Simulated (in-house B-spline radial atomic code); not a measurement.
**Nd⁴⁹⁺: ionisation energy by several methods**

Wanted: one ionisation energy, Nd⁴⁹⁺ to configuration [He] 2s2 2p6, up the ladder of functionals.

Program: in-house B-spline radial atomic code version 1. Level of theory: Dirac-Coulomb, several functionals; spherical all-electron atom at the radial basis limit. These are calculated values, not measurements, unless marked.

### 1 What is computed

```
element       : neodymium (Z = 60)
charge        : +49
electrons     : 11
configuration : [Ne] 3s1
nucleus       : Fermi, rms radius 4.912 fm
```

The outer shells:

[Ne] 3s1
```
[Ne] core
3s [↑ ]
```

The boxes only draw the filling; these runs are spin-restricted and spherical.

### 2 PBEsol

Input settings:

```ini
Z = 60
electrons = 11.0
configuration = [Ne] 3s1
hamiltonian = dirac
method = pbesol
spin_polarised = False
nucleus = fermi
rms_radius = 4.9123
mass_number = 142
atomic_mass = 141.907728824
speed_of_light = 137.035999084
```

Results of the run (chosen fields of its result record, rounded):

```text
status: converged
scf [iteration, energy, orbital gradient]:
  - [1, -7123.79677491, 7.43]
  - [2, -7147.59051721, 0.501]
  - [3, -7147.68631726, 0.233]
  - [4, -7147.70702451, 0.108]
  - [5, -7147.7126867, 0.00774]
  - [6, -7147.7127163, 2.48e-06]
  - [7, -7147.7127163, 1.88e-08]
energy [hartree]: {"total": -7147.7127163, "kinetic": 7835.23564706, "nuclear": -15557.9614572, "coulomb": 681.123421848, "xc": -106.110328006}
breit [hartree]: {"gaunt": 7.287617, "retardation": -0.6421342, "frequency_dependence": -0.09184569}
qed [hartree]: {"self_energy": 6.297128, "uehling": -0.9647843, "wichmann_kroll": 0.02734455}
recoil [hartree]: 0.0212397
total_with_corrections [hartree]: -7135.7781515
orbitals [hartree, bohr; first row names the columns]:
  - ["name", "occ", "eps", "<r>", "<r^2>", "<1/r>", "r_max", "density_at_nucleus", "small_component", "breit_shift", "self_energy", "hyperfine_A/g_I (MHz)"]
  - ["1s1/2", 2.0, -1723.968, 0.023618, 0.00075899, 66.061, 0.015095, 183880.0, 0.049551, 4.2768, 2.6485, 72864000.0]
  - ["2s1/2", 2.0, -380.64568, 0.098743, 0.011531, 15.922, 0.084923, 24141.0, 0.011196, 0.47397, 0.36491, 9180300.0]
  - ["2p1/2", 2.0, -368.77894, 0.082595, 0.0083793, 15.858, 0.064398, 894.6, 0.011168, 0.77823, 0.0093834, 2895100.0]
  - ["2p3/2", 4.0, -348.92518, 0.088686, 0.0095289, 14.273, 0.069701, "-", 0.010502, 0.52882, 0.037556, 401410.0]
  - ["3s1/2", 1.0, -156.55764, 0.23664, 0.063869, 6.5338, 0.22606, 6488.3, 0.0044336, 0.11774, 0.10134, 2451100.0]
sum_r [bohr^k]: {"-1": 259.3073, "1": 1.001293, "2": 0.1433224}
density_at_nucleus [bohr^-3]: 424323.1
ionisation_energy [hartree]: 158.235648
ionisation_energy_with_corrections [hartree]: 158.044263
```

Run time: 0.36 s. Hardware: 1 thread, shared host.

The run also solves the next ion with the same method; the record keeps the difference, ionisation_energy.

### 3 BP86

Settings: those of step 2 with these lines changed.

```diff
@@ -4,3 +4,3 @@
 hamiltonian = dirac
-method = pbesol
+method = b88,p86
 spin_polarised = False
```

Results of the run:

```text
status: converged
scf [iteration, energy, orbital gradient]:
  - [1, -7127.77181631, 7.44]
  - [2, -7151.73415006, 0.505]
  - [3, -7151.83021849, 0.234]
  - [4, -7151.85098964, 0.109]
  - [5, -7151.85667098, 0.00779]
  - [6, -7151.85670061, 2.55e-06]
  - [7, -7151.85670061, 1.75e-08]
energy [hartree]: {"total": -7151.85670061, "kinetic": 7840.3949058, "nuclear": -15563.2820245, "coulomb": 681.318206213, "xc": -110.287788168}
breit [hartree]: {"gaunt": 7.293732, "retardation": -0.6425564, "frequency_dependence": -0.09195738}
qed [hartree]: {"self_energy": 6.303784, "uehling": -0.9658855, "wichmann_kroll": 0.02737271}
recoil [hartree]: 0.02125287
total_with_corrections [hartree]: -7139.91095806
orbitals [hartree, bohr; first row names the columns]:
  - ["name", "occ", "eps", "<r>"]
  - ["1s1/2", 2.0, -1724.9608, 0.023609]
  - ["2s1/2", 2.0, -380.84134, 0.09871]
  - ["2p1/2", 2.0, -368.93857, 0.082574]
  - ["2p3/2", 4.0, -349.06539, 0.088666]
  - ["3s1/2", 1.0, -156.63577, 0.23655]
sum_r [bohr^k]: {"-1": 259.396, "1": 1.000997, "2": 0.1432298}
ionisation_energy [hartree]: 158.288599
ionisation_energy_with_corrections [hartree]: 158.097024
```

Wall time 0.33 s (1 thread, shared host).

### 4 PW91

Settings: those of step 3 with these lines changed.

```diff
@@ -4,3 +4,3 @@
 hamiltonian = dirac
-method = b88,p86
+method = pw91,pw91
 spin_polarised = False
```

Results of the run:

```text
status: converged
scf [iteration, energy, orbital gradient]:
  - [1, -7127.31485434, 7.45]
  - [2, -7151.25883201, 0.507]
  - [3, -7151.35574913, 0.235]
  - [4, -7151.3766881, 0.109]
  - [5, -7151.38240941, 0.00787]
  - [6, -7151.38243955, 2.75e-06]
  - [7, -7151.38243955, 1.71e-08]
energy [hartree]: {"total": -7151.38243955, "kinetic": 7839.76114112, "nuclear": -15562.6189134, "coulomb": 681.283439086, "xc": -109.808106312}
breit [hartree]: {"gaunt": 7.293099, "retardation": -0.6425327, "frequency_dependence": -0.09194798}
qed [hartree]: {"self_energy": 6.303067, "uehling": -0.9657666, "wichmann_kroll": 0.02736968}
recoil [hartree]: 0.02125116
total_with_corrections [hartree]: -7139.43789977
orbitals [hartree, bohr; first row names the columns]:
  - ["name", "occ", "eps", "<r>"]
  - ["1s1/2", 2.0, -1724.8756, 0.02361]
  - ["2s1/2", 2.0, -380.82355, 0.098719]
  - ["2p1/2", 2.0, -368.93233, 0.082577]
  - ["2p3/2", 4.0, -349.06018, 0.08867]
  - ["3s1/2", 1.0, -156.65603, 0.2366]
sum_r [bohr^k]: {"-1": 259.3849, "1": 1.00109, "2": 0.1432739}
ionisation_energy [hartree]: 158.389498
ionisation_energy_with_corrections [hartree]: 158.197876
```

It took 0.81 s on 1 thread, shared host.

### 5 The ladder

| method | rung | total energy (hartree) | ΔSCF (eV) | with Breit, QED, recoil (eV) | −ε highest (eV) | corrected ΔSCF less tabulated (eV) |
| --- | --- | --- | --- | --- | --- | --- |
| PBEsol | GGA | -7147.7127 | 4305.81 | 4300.60 | 4260.15 (3s1/2) | -1.40 |
| BP86 | GGA | -7151.8567 | 4307.25 | 4302.04 | 4262.28 (3s1/2) | +0.04 |
| PW91 | GGA | -7151.3824 | 4310.00 | 4304.78 | 4262.83 (3s1/2) | +2.78 |

What this shows: The tabulated ionisation energy is 4302 ± 4 eV (tabulated theoretical; NIST Atomic Spectra Database). BP86 comes nearest (+0.04 eV) and PW91 is farthest (+2.78 eV, 0.065 %). The table's own uncertainty is as large as these misses, so the order means little. Open shells are averaged (over orientations, and over spins where the run is restricted), while tables refer to the lowest levels.

Members of this set that are not shown: 1 used exact exchange with fractional occupations of an open shell, which is unsound here.

What each method cost (CPU seconds, one thread, shared host; runs marked * also made radial tables):

| method | CPU time | miss (eV) |
| --- | --- | --- |
| BP86 | 0.33 s | +0.04 |
| PBEsol | 0.36 s | -1.40 |
| PW91 | 0.81 s | +2.78 |
